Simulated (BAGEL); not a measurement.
# SiHCl2F (SMILES F[SiH](Cl)Cl): HF/3-21G (density fitting with qzvpp-jkfit)

Aim: the vertical electron affinity of SiHCl2F at HF/3-21G (density fitting with qzvpp-jkfit), from 2 runs. 

Program for the calculation: BAGEL 1.2.2.

1 further run of the same task is left out (set aside as unsound or not needed). Runs told in other sessions of the task aren't counted.

### Step 1. The structure to begin with

SiHCl2F: 5 atoms, total charge 0, spin state singlet. SMILES: `F[SiH](Cl)Cl`. Geometry: relaxed at PBE0-D4/def2-TZVP.

Bond lengths: F1–Si2 1.581 Å, Si2–Cl3 2.024 Å, Si2–Cl4 2.024 Å, Si2–H5 1.467 Å. Angles: F1–Si2–Cl3 108.4°, F1–Si2–Cl4 108.4°, Cl3–Si2–Cl4 110.2°, F1–Si2–H5 109.1°, Cl3–Si2–H5 110.4°, Cl4–Si2–H5 110.4°.

### Step 2. A single-point energy at HF/3-21G (density fitting with qzvpp-jkfit)

Input file job.json:

```json
{ "bagel": [

{
  "title": "molecule",
  "basis": "3-21g",
  "df_basis": "qzvpp-jkfit",
  "angstrom": true,
  "geometry": [
    { "atom": "F", "xyz": [    0.035500,   -0.682700,    1.466900 ] },
    { "atom": "Si", "xyz": [    0.115700,   -0.048400,    0.020800 ] },
    { "atom": "Cl", "xyz": [   -0.511900,    1.872300,    0.131500 ] },
    { "atom": "Cl", "xyz": [   -1.092800,   -1.108700,   -1.208300 ] },
    { "atom": "H", "xyz": [    1.503300,   -0.106100,   -0.452400 ] }
  ]
},
{
  "title": "hf"
},
{
  "title": "print",
  "file": "orbitals.molden",
  "orbitals": true
}

]}
```

The run is started by

```sh
$ BAGEL_NUM_THREADS=1 BAGEL job.json > job.out
```

The log of the run:

```text
* using 1 threads per process

  ===============================================================
  ===============================================================

  *** Geometry ***

  { "atom" : "F", "xyz" : [      0.067085,     -1.290116,      2.772039 ] },
  { "atom" : "Si", "xyz" : [      0.218641,     -0.091463,      0.039306 ] },
  { "atom" : "Cl", "xyz" : [     -0.967351,      3.538134,      0.248499 ] },
  { "atom" : "Cl", "xyz" : [     -2.065093,     -2.095139,     -2.283356 ] },
  { "atom" : "H", "xyz" : [      2.840825,     -0.200500,     -0.854912 ] },

  Number of auxiliary basis functions:      479

  Since a DF basis is specified, we compute 2- and 3-index integrals:
    o Being stored without compression. Storage requirement is 0.010 GB

  Number of basis functions:       50
  Number of electrons      :       58

    * METHOD: MOLECULE                             0.13

  *** RHF ***

  === Nuclear Repulsion ===
   281.0984981969

      * DIIS with orbital gradients will be used.

  === RHF iteration (3-21g) ===
      0      -1301.48147530          0.02006460           0.04
      1      -1301.57748097          0.01150623           0.04
      2      -1301.60304253          0.00091294           0.04
      3      -1301.60344187          0.00028097           0.04
      4      -1301.60349273          0.00005643           0.04
      5      -1301.60349529          0.00001449           0.04
      6      -1301.60349544          0.00000262           0.04
      7      -1301.60349545          0.00000047           0.04
      8      -1301.60349545          0.00000014           0.04
      9      -1301.60349545          0.00000005           0.04
     10      -1301.60349545          0.00000001           0.04
     11      -1301.60349545          0.00000000           0.04
    * SCF iteration converged.

    * Permanent dipole moment:
           (   -0.822605,     0.078707,     0.181428) a.u.

    * METHOD: HF                                   0.54

    * METHOD: PRINT                                0.00

  ===============================================================
```

It took 0.82 s on 1 thread of Arm Neoverse V2, shared host.

### Step 3. The doublet anion, same level

Input file calc.json:

```json
{ "bagel": [

{
  "title": "molecule",
  "basis": "3-21g",
  "df_basis": "qzvpp-jkfit",
  "angstrom": true,
  "geometry": [
    { "atom": "F", "xyz": [       0.035500,      -0.682700,       1.466900 ] },
    { "atom": "Si", "xyz": [       0.115700,      -0.048400,       0.020800 ] },
    { "atom": "Cl", "xyz": [      -0.511900,       1.872300,       0.131500 ] },
    { "atom": "Cl", "xyz": [      -1.092800,      -1.108700,      -1.208300 ] },
    { "atom": "H", "xyz": [       1.503300,      -0.106100,      -0.452400 ] }
  ]
},

{
  "title": "uhf",
  "charge": -1,
  "nopen": 1
},

{
  "title": "print",
  "file": "orbitals.molden",
  "orbitals": true
}

]}
```

The run is started by

```sh
$ BAGEL_NUM_THREADS=1 BAGEL calc.json > calc.out
```

The log of the run:

```text
* using 1 threads per process

  ===============================================================
  ===============================================================

  *** Geometry ***

  { "atom" : "F", "xyz" : [      0.067085,     -1.290116,      2.772039 ] },
  { "atom" : "Si", "xyz" : [      0.218641,     -0.091463,      0.039306 ] },
  { "atom" : "Cl", "xyz" : [     -0.967351,      3.538134,      0.248499 ] },
  { "atom" : "Cl", "xyz" : [     -2.065093,     -2.095139,     -2.283356 ] },
  { "atom" : "H", "xyz" : [      2.840825,     -0.200500,     -0.854912 ] },

  Number of auxiliary basis functions:      479

  Since a DF basis is specified, we compute 2- and 3-index integrals:
    o Being stored without compression. Storage requirement is 0.010 GB

  Number of basis functions:       50
  Number of electrons      :       58

    * METHOD: MOLECULE                             0.13

  *** Open-shell HF ***

  === Nuclear Repulsion ===
   281.0984981969

      * DIIS with orbital gradients will be used.

  === UHF iteration (3-21g) ===
      0      -1301.37134705          0.03877201           0.07
      1      -1301.46195432          0.02356702           0.07
      2      -1301.48409399          0.01318882           0.07
      3      -1301.49369087          0.00099481           0.07
      4      -1301.49563338          0.00076436           0.08
      5      -1301.49784823          0.00055183           0.07
      6      -1301.49985498          0.00029252           0.07
      7      -1301.50017473          0.00015136           0.07
      8      -1301.50028009          0.00009326           0.08
      9      -1301.50029469          0.00002843           0.07
     10      -1301.50029655          0.00001063           0.07
     11      -1301.50029678          0.00000467           0.07
     12      -1301.50029687          0.00000196           0.07
     13      -1301.50029690          0.00000060           0.08
     14      -1301.50029690          0.00000024           0.07
     15      -1301.50029690          0.00000016           0.07
     16      -1301.50029691          0.00000006           0.07
     17      -1301.50029691          0.00000002           0.07
     18      -1301.50029691          0.00000001           0.07
    * SCF iteration converged.

    * S^2 (UHF) is 0.7544

    * Permanent dipole moment:
           (   -0.450571,     0.324061,    -0.526139) a.u.

    * METHOD: UHF                                  1.49

    * METHOD: PRINT                                0.00

  ===============================================================
```

It took 1.8 s on 1 thread of Arm Neoverse V2, shared host.

### Step 4. Summary of results

At HF/3-21G (density fitting with qzvpp-jkfit):

```
                                         quantity           value
                    singlet SiHCl2F: total energy  -1301.60350 Eh
                   singlet SiHCl2F: dipole moment          2.15 D
                     singlet SiHCl2F: HOMO energy       -13.39 eV
                     singlet SiHCl2F: LUMO energy         3.38 eV
                   singlet SiHCl2F: HOMO–LUMO gap        16.77 eV
                      doublet anion: total energy  -1301.50030 Eh
                              doublet anion: ⟨S²⟩           0.754
vertical electron affinity (to the doublet anion)       -2.808 eV
```

What this shows: The anion lies 2.81 eV (271 kJ/mol) above the neutral: the electron isn't bound at this level, and such a value depends on the basis. Without diffuse functions anions come out too high. Hartree–Fock misses the correlation that binds many anions.
